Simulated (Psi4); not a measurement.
# BP86/def2-QZVPPD (core potential, sweep point 7) run of RbF (SMILES [F][Rb])

What is the vertical electron affinity of RbF at BP86/def2-QZVPPD (core potential, sweep point 7)? 

Program for the calculation: Psi4 1.11.

**1. Starting point**

The species is RbF (2 atoms), meant as a singlet with charge 0. SMILES: `[F][Rb]`. The coordinates come from a PBE0-D4/def2-TZVP relaxation.

Bond lengths: F1–Rb2 2.340 Å.

**2. A single-point energy at BP86/def2-QZVPPD (core potential, sweep point 7)**

frb.dat reads:

```
memory 1600 MB

molecule m {
  0 1
  F      0.000000     0.000000    -0.070970
  Rb     0.000000     0.000000     2.268560
  symmetry c1
}

set basis def2-QZVPPD
set puream true
set scf_type pk
set dft_radial_points 99
set dft_spherical_points 590

energy("bp86")
print_variables()
```

The run is started by

```console
$ psi4 -i frb.dat -o frb.out -n 1
```

frb.out:

```text
[...]
    !!!  WARNING: ECP capability is in beta. Please check occupations closely.  !!!
[...]
  Running in c1 symmetry.
[...]
  Nuclear repulsion =   18.321352606835564
[...]
  Multiplicity = 1
[...]
  Nalpha       = 9
  Nbeta        = 9
[...]
    Number of basis functions: 129
[...]
   @RKS iter   1:  -123.88517992731957   -5.44105e-01   5.60424e-03 ADIIS/DIIS
[...]
   @RKS iter   9:  -124.07540598934459   -2.19161e-07   4.03799e-07 DIIS
[...]
    Orbital Energies [Eh]
    ---------------------
    Doubly Occupied:
       1A    -24.065844     2A     -1.168935     3A     -0.846188
       4A     -0.574778     5A     -0.574778     6A     -0.561004
       7A     -0.171191     8A     -0.171191     9A     -0.170486
[...]
  @RKS Final Energy:  -124.07540598934459
   => Energetics <=
    Nuclear Repulsion Energy =             18.3213526068355641
    One-Electron Energy =                -217.9648851602611046
    Two-Electron Energy =                  89.8875055794486286
    DFT Exchange-Correlation Energy =     -14.3193790153676890
    Empirical Dispersion Energy =           0.0000000000000000
    VV10 Nonlocal Energy =                  0.0000000000000000
    Total Energy =                       -124.0754059893445884
[...]
 Multipole Moments:
 ------------------------------------------------------------------------------------
     Multipole            Electronic (a.u.)      Nuclear  (a.u.)        Total (a.u.)
 ------------------------------------------------------------------------------------
 L = 1.  Multiply by 2.5417464519 to convert [e a0] to [Debye]
 Dipole X            :         -0.0000000            0.0000000           -0.0000000
 Dipole Y            :         -0.0000000            0.0000000           -0.0000000
 Dipole Z            :         28.6784627          -25.2397745            3.4386882
 Magnitude           :                                                    3.4386882
[...]
```

Wall time 7.2 s (1 thread of Intel Xeon 6975P-C (Granite Rapids), shared host); peak memory 0.87 GiB.

**3. The doublet anion at the same level**

calc.inp reads:

```
memory 1600 MB

molecule m {
  -1 2
  F      0.000000     0.000000    -0.070970
  Rb     0.000000     0.000000     2.268560
  symmetry c1
}

set {
  basis def2-QZVPPD
  reference uks
  puream true
  scf_type pk
  dft_radial_points 99
  dft_spherical_points 590
  maxiter 100
}

e, wfn = energy("bp86", return_wfn=True)
```

The run is started by

```console
$ psi4 calc.inp calc.out -n 1
```

calc.out:

```text
[...]
    !!!  WARNING: ECP capability is in beta. Please check occupations closely.  !!!
[...]
  Running in c1 symmetry.
[...]
  Nuclear repulsion =   18.321352606835564
[...]
  Multiplicity = 2
[...]
  Nalpha       = 10
  Nbeta        = 9
[...]
    Number of basis functions: 129
[...]
   @UKS iter   1:  -123.84900998559804   -5.07936e-01   5.74788e-03 ADIIS/DIIS
[...]
   @UKS iter  11:  -124.09178772147308   -3.30108e-07   4.36259e-07 DIIS
[...]
   @S^2 Observed:                7.500806618E-01
[...]
    Orbital Energies [Eh]
    ---------------------
    Alpha Occupied:
       1A    -23.954382     2A     -1.022583     3A     -0.734780
       4A     -0.429358     5A     -0.429358     6A     -0.416160
       7A     -0.060902     8A     -0.060902     9A     -0.058279
      10A      0.031005
    Alpha Virtual:
      11A      0.055083    12A      0.055083    13A      0.065559
      14A      0.071856    15A      0.071869    16A      0.083143
      17A      0.083378    18A      0.083378    19A      0.094679
      20A      0.119288    21A      0.119288    22A      0.124559
      23A      0.131984    24A      0.131989    25A      0.154419
[...]
  @UKS Final Energy:  -124.09178772147308
   => Energetics <=
    Nuclear Repulsion Energy =             18.3213526068355641
    One-Electron Energy =                -220.2521525219116256
    Two-Electron Energy =                  92.2407756034674549
    DFT Exchange-Correlation Energy =     -14.4017634098644898
    Empirical Dispersion Energy =           0.0000000000000000
    VV10 Nonlocal Energy =                  0.0000000000000000
    Total Energy =                       -124.0917877214730822
[...]
 Multipole Moments:
 ------------------------------------------------------------------------------------
     Multipole            Electronic (a.u.)      Nuclear  (a.u.)        Total (a.u.)
 ------------------------------------------------------------------------------------
 L = 1.  Multiply by 2.5417464519 to convert [e a0] to [Debye]
 Dipole X            :          0.0000067            0.0000000            0.0000067
 Dipole Y            :          0.0000006            0.0000000            0.0000006
 Dipole Z            :         24.0813744          -25.2397745           -1.1584000
 Magnitude           :                                                    1.1584000
[...]
```

Wall time 10 s (1 thread of Intel Xeon 6975P-C (Granite Rapids), shared host); peak memory 0.87 GiB.

**4. Results**

At BP86/def2-QZVPPD (core potential, sweep point 7):

```
                                         quantity          value
                        singlet RbF: total energy  -124.07541 Eh
                       singlet RbF: dipole moment         8.74 D
                         singlet RbF: HOMO energy       -4.64 eV
                         singlet RbF: LUMO energy       -1.42 eV
                       singlet RbF: HOMO–LUMO gap        3.22 eV
                      doublet anion: total energy  -124.09179 Eh
doublet anion: HOMO energy (highest over α and β)        0.84 eV
 doublet anion: LUMO energy (lowest over α and β)        1.27 eV
                              doublet anion: ⟨S²⟩          0.750
vertical electron affinity (to the doublet anion)       0.446 eV
```

At fixed nuclei the extra electron is bound by 0.45 eV (10.3 kcal/mol). The HOMO (doublet anion) lies at positive energy, 0.84 eV, as semi-local functionals often give for anions; only total energies tell whether the electron is bound.
